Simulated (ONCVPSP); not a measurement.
**An ONCV potential for tin, from input to tests**

Task: generate the file, and judge it by its errors in other configurations, its logarithmic derivatives, its ghosts and its cutoff.

The numbers are computed with ONCVPSP 4.0.1.1 (patched build) (PBEsol, scalar-relativistic, spin-unpolarised reference atom).

## (1) Settings

The settings as typed:

```
element                 : tin (Sn, Z = 50)
type                    : optimised norm-conserving Vanderbilt (ONCV)
frozen core             : [Ar] 3d10
valence charge          : 22
reference configuration : 4s2 4p6 4d10 5s2 5p1.75 (charge +0.25)
partial waves           : 4s+5s: rc 1.40 bohr, ncon 4, nbas 8, qcut 10.5 1/bohr, 2 projectors; 4p+5p: rc 1.20 bohr, ncon 4, nbas 9, qcut 14 1/bohr, 3 projectors, debl 2.1 Ha; 4d: rc 1.20 bohr, ncon 4, nbas 9, qcut 12.1 1/bohr, local
local potential         : the d channel
core correction         : polynomial model core, fcfact 0.75
```

The nodes and maxima of the atom's own shells, from an earlier all-electron run, set the scale for the radii.

All-electron outer shells of the reference configuration (PBEsol, scalar-relativistic, ld1.x):

```json
{"shell": "3p", "level (eV)": "-700.32", "outermost node (bohr)": "0.14", "outermost maximum (bohr)": "0.30"}
{"shell": "3d", "level (eV)": "-475.23", "outermost node (bohr)": "–", "outermost maximum (bohr)": "0.25"}
{"shell": "4s", "level (eV)": "-135.58", "outermost node (bohr)": "0.40", "outermost maximum (bohr)": "0.74"}
{"shell": "4p", "level (eV)": "-91.40", "outermost node (bohr)": "0.41", "outermost maximum (bohr)": "0.79"}
{"shell": "4d", "level (eV)": "-27.62", "outermost node (bohr)": "0.39", "outermost maximum (bohr)": "0.88"}
{"shell": "5s", "level (eV)": "-12.30", "outermost node (bohr)": "0.98", "outermost maximum (bohr)": "2.01"}
{"shell": "5p", "level (eV)": "-5.24", "outermost node (bohr)": "1.09", "outermost maximum (bohr)": "2.52"}
```

## (2) Generation

File Sn.dat:

```
# ATOM AND REFERENCE CONFIGURATION
# atsym  z   nc   nv     iexc    psfile
  Sn 50.00    6    5  -116133      upf
#
#   n    l    f
    1    0    2.00
    2    0    2.00
    2    1    6.00
    3    0    2.00
    3    1    6.00
    3    2   10.00
    4    0    2.00
    4    1    6.00
    4    2   10.00
    5    0    2.00
    5    1    1.75
#
# PSEUDOPOTENTIAL AND OPTIMIZATION
# lmax
    2
#
#   l,   rc,      ep,       ncon, nbas, qcut
    0    1.40    0.00    4    8   10.50
    1    1.20    0.00    4    9   14.00
    2    1.20    0.00    4    9   12.10
#
# LOCAL POTENTIAL
# lloc, lpopt,  rc(5),   dvloc0
    2    5    1.20    0.00
#
# VANDERBILT-KLEINMAN-BYLANDER PROJECTORs
# l, nproj, debl
    0    2    2.80
    1    3    2.10
    2    0    0.30
#
# MODEL CORE CHARGE
# icmod, fcfact, rcfact
    1    0.75    0.00
#
# LOG DERIVATIVE ANALYSIS
# epsh1, epsh2, depsh
   -6.00    5.00    0.04
#
# OUTPUT GRID
# rlmax, drl
    6.00    0.01
#
# TEST CONFIGURATIONS
# ncnf
    4
# nvcnf
#   n    l    f
    5
    4    0    2.00
    4    1    6.00
    4    2   10.00
    5    0    2.00
    5    1    2.00
#
    5
    4    0    2.00
    4    1    6.00
    4    2   10.00
    5    0    2.00
    5    1    1.00
#
    5
    4    0    2.00
    4    1    6.00
    4    2   10.00
    5    0    2.00
    5    1    0.00
#
    5
    4    0    1.00
    4    1    6.00
    4    2   10.00
    5    0    2.00
    5    1    2.00
#
```

Command:

```console
$ oncvpsp.x < Sn.dat > Sn.out
```

Output in Sn.out (without the consistency checks and plot data):

```text
ONCVPSP  (Optimized Norm-Conservinng Vanderbilt PSeudopotential)
scalar-relativistic version 4.0.1.1, modified

#   n    l    f        energy (Ha)
    1    0    2.00    -1.0657613E+03
    2    0    2.00    -1.6095820E+02
    2    1    6.00    -1.4452377E+02
    3    0    2.00    -3.1105832E+01
    3    1    6.00    -2.5736228E+01
    3    2   10.00    -1.7464225E+01
    4    0    2.00    -4.9825006E+00
    4    1    6.00    -3.3589065E+00
    4    2   10.00    -1.0152209E+00
    5    0    2.00    -4.5187323E-01
    5    1    1.75    -1.9253760E-01

Reference configufation results
  iterations    25
  all-electron total energy (Ha)   -6.17441170D+03

Begin loop to  construct optimized pseudo wave functions
and semi-local pseudopoentials for all angular momenta

Calculating optimized projector #   1

 for l=   0

    Fraction of norm inside rc  0.966956
    Optimizing pswf for qcut=  10.49 a_B^-1,  ecut=  55.03 Ha
    Residual kinetic energy error=  9.66D-08 Ha

    Energy error per electron        Cutoff
         Ha          eV             Ha
         0.01000     0.27211       27.52
         0.00100     0.02721       35.29
         0.00010     0.00272       41.55
         0.00001     0.00027       46.47

Calculating optimized projector #   2

 for l=   0

    Fraction of norm inside rc  0.088498
    Optimizing pswf for qcut=  10.49 a_B^-1,  ecut=  55.03 Ha
    Residual kinetic energy error=  1.98D-07 Ha

    Energy error per electron        Cutoff
         Ha          eV             Ha
         0.01000     0.27211       23.86
         0.00100     0.02721       33.59
         0.00010     0.00272       41.28
         0.00001     0.00027       47.04

   Wellstate for l =  1  n =  6
     eigenvalue =   1.9075
     asymptotic potential =   2.4075
     half-point radius =  2.8534

Calculating optimized projector #   1

 for l=   1

    Fraction of norm inside rc  0.851368
    Optimizing pswf for qcut=  13.99 a_B^-1,  ecut=  97.83 Ha
    Residual kinetic energy error=  1.31D-08 Ha

    Energy error per electron        Cutoff
         Ha          eV             Ha
         0.01000     0.27211       43.11
         0.00100     0.02721       57.12
         0.00010     0.00272       68.41
         0.00001     0.00027       77.33

Calculating optimized projector #   2

 for l=   1

    Fraction of norm inside rc  0.029303
    Optimizing pswf for qcut=  13.99 a_B^-1,  ecut=  97.83 Ha
    Residual kinetic energy error=  1.94D-09 Ha

    Energy error per electron        Cutoff
         Ha          eV             Ha
         0.01000     0.27211       14.86
         0.00100     0.02721       45.11
         0.00010     0.00272       59.82
         0.00001     0.00027       71.34

Calculating optimized projector #   3

 for l=   1

    Fraction of norm inside rc  0.047237
    Optimizing pswf for qcut=  13.99 a_B^-1,  ecut=  97.83 Ha
    Residual kinetic energy error=  9.22D-09 Ha

    Energy error per electron        Cutoff
         Ha          eV             Ha
         0.01000     0.27211       31.76
         0.00100     0.02721       52.22
         0.00010     0.00272       65.67
         0.00001     0.00027       76.17

Calculating optimized projector #   1

 for l=   2

    Fraction of norm inside rc  0.656034
    Optimizing pswf for qcut=  12.11 a_B^-1,  ecut=  73.37 Ha
    Residual kinetic energy error=  1.79D-07 Ha

    Energy error per electron        Cutoff
         Ha          eV             Ha
         0.01000     0.27211       36.20
         0.00100     0.02721       46.45
         0.00010     0.00272       55.34
         0.00001     0.00027       62.60

Construct Vanderbilt / Kleinmman-Bylander projectors

B matrix Hermiticity error, ll=   0
   1   2    8.3496E-04

  Orthonormal projector coefficients  1.5785E+01  2.3809E+00

B matrix Hermiticity error, ll=   1
   1   2    4.0591E-04
   1   3   -8.7848E-04
   2   3    9.3931E-05

  Orthonormal projector coefficients  1.4479E+01  1.8727E+00  7.4367E-02

Model core correction analysis
  based on d2Exc/dn_idn_j

d2excae - all-electron derivatives

   -3.427123D-02   -3.116094D-02   -2.273832D-02   -1.886060D-03
   -1.097814D-03
   -3.120532D-02   -2.928309D-02   -2.238182D-02   -1.632778D-03
   -9.057238D-04
   -2.297371D-02   -2.263070D-02   -1.916219D-02   -1.257562D-03
   -5.415778D-04
   -2.227960D-03   -2.120491D-03   -1.927587D-03   -3.252913D-04
   -8.591523D-05
   -1.217010D-03   -1.080661D-03   -8.012703D-04   -1.238971D-04
   -5.136016D-05

d2excps - pseudofunction derivatives with no core correction

   -4.361561D-02   -3.492747D-02   -2.491835D-02   -2.990708D-03
   -1.419429D-03
   -3.497240D-02   -3.286662D-02   -2.494827D-02   -2.015202D-03
   -1.137152D-03
   -2.515399D-02   -2.519717D-02   -2.081528D-02   -1.466860D-03
   -6.970052D-04
   -3.332776D-03   -2.502831D-03   -2.137080D-03   -4.387748D-04
   -1.145583D-04
   -1.538640D-03   -1.312046D-03   -9.567523D-04   -1.525462D-04
   -6.603267D-05

rms 2nd derivative error    2.507166E-03

Polynomial model core charge

d2excps - pseudofunction derivatives with core correction

   -3.089678D-02   -2.970841D-02   -2.222545D-02   -1.658351D-03
   -1.050890D-03
   -2.975263D-02   -2.986158D-02   -2.329151D-02   -1.470299D-03
   -9.266975D-04
   -2.246066D-02   -2.354032D-02   -1.989709D-02   -1.183684D-03
   -5.792855D-04
   -2.000074D-03   -1.957808D-03   -1.853759D-03   -3.005023D-04
   -7.694172D-05
   -1.170010D-03   -1.101548D-03   -8.389759D-04   -1.149214D-04
   -5.182210D-05

rms 2nd derivative error    8.680889E-04

Pseudoatom total energy -214.410808

Diagnostic tests using Vanderbilt-Kleinman-Bylander pseudopotentials
  1 or more projectors used as specified by nproj input data

   l    rcore       rmatch      e in        delta e   norm test  slope test

   0   1.4015216   1.4440749  -4.9825006   0.0000100   1.0002786   1.0002551
   0   1.4015216   1.4440749  -0.4518732   0.0000096   1.0000563   1.0000422

   1   1.2068416   1.2434840  -3.3589065   0.0000076   1.0002416   1.0002706
   1   1.2068416   1.2434840  -0.1925376   0.0000134   1.0001402   1.0001050
   1   1.2068416   1.2434840   1.9074624   0.0001849   1.0005807   1.0005807

   2   1.2068416   1.2434840  -1.0152209  -0.0000124   0.9999985   1.0000236

 Testing for bound ghosts
   n   l    E NL Schr. Eq   E Basis Diag.   E Cutoff

   1   0       -4.982491       -4.982491    134.89
   2   0       -0.451864       -0.403546    134.89

   2   1       -3.358899       -3.358879    344.00
   3   1       -0.192524        0.069705    344.00

 Testing for highly-localized positive-energy ghosts
       l    <radius>/rc     E Basis Diag.   E Cutoff

Test configuration 0

   n   l     f        eae           eps        diff
   1   0  2.0000-1065.76130620
   2   0  2.0000 -160.95820010
   2   1  6.0000 -144.52376912
   3   0  2.0000  -31.10583153
   3   1  6.0000  -25.73622825
   3   2 10.0000  -17.46422458
   4   0  2.0000   -4.98250062   -4.98249062    1.00D-05
   4   1  6.0000   -3.35890647   -3.35889890    7.57D-06
   4   2 10.0000   -1.01522092   -1.01523331   -1.24D-05
   5   0  2.0000   -0.45187323   -0.45186366    9.57D-06
   5   1  1.7500   -0.19253760   -0.19252424    1.34D-05

    Total energies and differences
      AE_ref= -6.17441170D+03  AE_tst= -6.17441170D+03  dif=  0.00D+00
      PS_ref= -2.14410808D+02  PS_tst= -2.14410808D+02  dif= -8.53D-14
      PSP excitation error=  8.53D-14

Test configuration 1

   n   l     f        eae           eps        diff
   1   0  2.0000-1065.69347824
   2   0  2.0000 -160.89059943
   2   1  6.0000 -144.45613940
   3   0  2.0000  -31.03828804
   3   1  6.0000  -25.66868241
   3   2 10.0000  -17.39668670
   4   0  2.0000   -4.91501716   -4.91501936   -2.20D-06
   4   1  6.0000   -3.29141499   -3.29141406    9.25D-07
   4   2 10.0000   -0.94784630   -0.94786052   -1.42D-05
   5   0  2.0000   -0.38937506   -0.38936767    7.39D-06
   5   1  2.0000   -0.13629713   -0.13628582    1.13D-05

    Total energies and differences
      AE_ref= -6.17441170D+03  AE_tst= -6.17445273D+03  dif= -4.10D-02
      PS_ref= -2.14410808D+02  PS_tst= -2.14451842D+02  dif= -4.10D-02
      PSP excitation error=  6.36D-06

Test configuration 2

   n   l     f        eae           eps        diff
   1   0  2.0000-1065.99041963
   2   0  2.0000 -161.18606604
   2   1  6.0000 -144.75178297
   3   0  2.0000  -31.33337835
   3   1  6.0000  -25.96378595
   3   2 10.0000  -17.69174331
   4   0  2.0000   -5.20958599   -5.20955732    2.87D-05
   4   1  6.0000   -3.58598489   -3.58595566    2.92D-05
   4   2 10.0000   -1.24153490   -1.24153972   -4.82D-06
   5   0  2.0000   -0.65725532   -0.65724070    1.46D-05
   5   1  1.0000   -0.37793877   -0.37791885    1.99D-05

    Total energies and differences
      AE_ref= -6.17441170D+03  AE_tst= -6.17419923D+03  dif=  2.12D-01
      PS_ref= -2.14410808D+02  PS_tst= -2.14198292D+02  dif=  2.13D-01
      PSP excitation error= -3.84D-05

Test configuration 3

   n   l     f        eae           eps        diff
   1   0  2.0000-1066.34438910
   2   0  2.0000 -161.53686060
   2   1  6.0000 -145.10293374
   3   0  2.0000  -31.68334140
   3   1  6.0000  -26.31377313
   3   2 10.0000  -18.04164109
   4   0  2.0000   -5.55811708   -5.55812528   -8.20D-06
   4   1  6.0000   -3.93439093   -3.93433003    6.09D-05
   4   2 10.0000   -1.58772769   -1.58771424    1.34D-05
   5   0  2.0000   -0.96138521   -0.96136874    1.65D-05

    Total energies and differences
      AE_ref= -6.17441170D+03  AE_tst= -6.17368576D+03  dif=  7.26D-01
      PS_ref= -2.14410808D+02  PS_tst= -2.13684723D+02  dif=  7.26D-01
      PSP excitation error= -1.39D-04

Test configuration 4

   n   l     f        eae           eps        diff
   1   0  2.0000-1066.46667204
   2   0  2.0000 -161.62042831
   2   1  6.0000 -145.18860312
   3   0  2.0000  -31.75634072
   3   1  6.0000  -26.38665794
   3   2 10.0000  -18.11424513
   4   0  1.0000   -5.54078784   -5.55439687   -1.36D-02
   4   1  6.0000   -3.90029288   -3.90370693   -3.41D-03
   4   2 10.0000   -1.50979407   -1.50997219   -1.78D-04
   5   0  2.0000   -0.74766059   -0.74844935   -7.89D-04
   5   1  2.0000   -0.43823642   -0.43825078   -1.44D-05

    Total energies and differences
      AE_ref= -6.17441170D+03  AE_tst= -6.16923422D+03  dif=  5.18D+00
      PS_ref= -2.14410808D+02  PS_tst= -2.09224562D+02  dif=  5.19D+00
      PSP excitation error= -8.76D-03
```

Wall time 7.2 s (1 thread of Neoverse-N1, shared host).

All-electron and pseudo partial waves u(r) = r·R(r), from the program's wave files:

```csv
r (bohr),4p AE,4p PS,4s AE,4s PS
0.070,0.4375,0.0148,0.4411,0.1092
0.140,-0.1050,0.0609,0.0594,0.2258
0.210,-0.6028,0.1418,-0.5990,0.3546
0.280,-0.6350,0.2597,-0.7045,0.4964
0.350,-0.3367,0.4113,-0.3713,0.6471
0.420,0.0872,0.5866,0.1265,0.7984
0.490,0.4958,0.7684,0.5970,0.9388
0.560,0.8219,0.9365,0.9541,1.0568
0.630,1.0455,1.0721,1.1779,1.1422
0.700,1.1724,1.1624,1.2823,1.1885
0.770,1.2202,1.2025,1.2949,1.1938
0.840,1.2084,1.1949,1.2433,1.1605
0.910,1.1562,1.1489,1.1523,1.0953
0.980,1.0786,1.0755,1.0405,1.0066
1.050,0.9871,0.9861,0.9213,0.9039
1.120,0.8902,0.8899,0.8033,0.7959
1.190,0.7936,0.7934,0.6921,0.6896
1.260,0.7009,0.7008,0.5905,0.5899
1.330,0.6145,0.6143,0.4999,0.4997
1.400,0.5354,0.5353,0.4205,0.4204
1.470,0.4642,0.4641,0.3518,0.3517
1.540,0.4007,0.4006,0.2930,0.2929
1.610,0.3446,0.3446,0.2430,0.2429
1.680,0.2956,0.2955,0.2010,0.2009
1.750,0.2528,0.2528,0.1657,0.1657
1.820,0.2158,0.2157,0.1363,0.1363
```

Densities times 4π (e/bohr³); a dash where the program caps the true core:

```csv
r (bohr),pseudo valence,true core,model core
0.070,5.64,–,729.5
0.210,10.41,–,618
0.350,22.74,421.2,320.7
0.490,37.25,82.02,81.36
0.630,42.88,12.81,12.81
0.770,36.72,1.86,1.86
0.910,25.43,0.267,0.267
1.050,15.56,0.03868,0.03868
1.190,9.064,0.005716,0.005716
1.330,5.298,0.0008653,0.0008653
1.470,3.204,0.0001347,0.0001347
1.610,2.036,2.126e-05,2.126e-05
1.750,1.367,3.44e-06,3.44e-06
```

## (3) The configuration tests of the same run

Excitation and ionisation energies from 4s2 4p6 4d10 5s2 5p1.75, with the error of the potential.

| valence configuration | charge | ΔE all-electron (eV) | error AE − PS (meV) |
| --- | --- | --- | --- |
| 4s2 4p6 4d10 5s2 5p2 | 0 | -1.116 | +0.2 |
| 4s2 4p6 4d10 5s2 5p1 | +1 | 5.782 | -1.0 |
| 4s2 4p6 4d10 5s2 5p0 | +2 | 19.754 | -3.8 |
| 4s1 4p6 4d10 5s2 5p2 | +1 | 140.887 | -238 |

## (4) Scattering by logarithmic derivatives

Taken from the files of the generation run. The phase is arctan(r·R′/R) of the radial function R, unwrapped, with energies in Ha. A pole is an energy at which the radial function vanishes at the test radius. The pseudo phase is shifted by a multiple of π to meet the all-electron one at the reference energy. Levels narrower than the energy grid can be missing from the poles. The last column is the largest difference on the grid between −0.5 and +0.5 Ha.

```tsv
channel	radius (bohr)	reference (Ha)	poles AE	poles PS	window around the reference with phases within 0.05 rad (Ha)	largest difference near zero (rad)
s	1.42	-0.45	-4.53	-4.53	the whole range	0.000
p	1.22	-0.19	-1.68	-1.68	the whole range	0.000
d	1.22	-1.02	1.41	1.39	the whole range	0.001
```

Phases (rad) along the scan:

```csv
E (Ha),d AE,d PS,s AE,s PS
-5.96,1.175,1.175,0.768,0.768
-5.40,1.131,1.130,-0.675,-0.675
-4.84,1.070,1.069,-1.448,-1.448
-4.28,0.982,0.981,-1.633,-1.633
-3.72,0.845,0.843,-1.724,-1.724
-3.16,0.613,0.610,-1.789,-1.789
-2.60,0.199,0.196,-1.850,-1.850
-2.04,-0.391,-0.392,-1.917,-1.917
-1.48,-0.876,-0.876,-2.002,-2.002
-0.92,-1.158,-1.158,-2.120,-2.120
-0.36,-1.322,-1.323,-2.305,-2.305
0.20,-1.428,-1.429,-2.618,-2.618
0.76,-1.504,-1.504,-3.118,-3.119
1.32,-1.563,-1.564,-3.659,-3.660
1.88,-1.612,-1.614,-4.025,-4.026
2.44,-1.658,-1.660,-4.237,-4.239
3.00,-1.702,-1.706,-4.367,-4.368
3.56,-1.749,-1.755,-4.452,-4.454
4.12,-1.802,-1.810,-4.513,-4.514
4.68,-1.867,-1.879,-4.559,-4.560
```

## (5) Plane-wave cutoff and ghosts

Read off the output, the cutoffs (Ha) at which the residual kinetic energy of the hardest occupied pseudo-wave falls to 1 and 0.1 mHa per electron: 57 Ha and 68 Ha.

The program's own ghost test: no bound ghost flagged; no localised positive-energy state flagged.

Cutoff (Ha) at which the first wave of each channel reaches a given error (Ha per electron):

```csv
error,s,p,d
1.0e-02,27.5,43.1,36.2
3.2e-03,31.7,50.9,41.7
1.0e-03,35.3,57.1,46.5
3.2e-04,38.6,63.0,51.3
1.0e-04,41.5,68.4,55.3
3.2e-05,44.1,72.9,59.3
1.0e-05,46.5,77.3,62.6
```

## (6) Results

| quantity | value |
| --- | --- |
| cutoffs for 1 and 0.1 mHa per electron, occupied waves | 57 Ha and 68 Ha |
| bound ghosts | none found |
| GHOST(+) flags | none at low energy |
| largest test error (AE − PS) | -238 meV, for 4s1 4p6 4d10 5s2 5p2 |
| largest phase difference near zero energy, channels read | 0.001 rad |
| rms error of d²Exc/dn², without and with the model core | 2.51 and 0.87 mHa |

What this shows: The worst unpolarised test, 4s1 4p6 4d10 5s2 5p2, is off by 238 meV on 140.9 eV; by total energies transferability rates as fair for so large an energy. That test lies far up in energy; among those under 40 eV, nearer to bonding, the largest error is 3.8 meV. By its cutoff, 57 Ha for the looser tolerance, it is hard. At the looser tolerance the 4p wave is the slowest; 4d needs 46 Ha. The program's ghost test flags no bound state. Near zero energy the phases of the channels with partial waves agree within 0.001 rad. All of this concerns the isolated atom, not yet a solid.
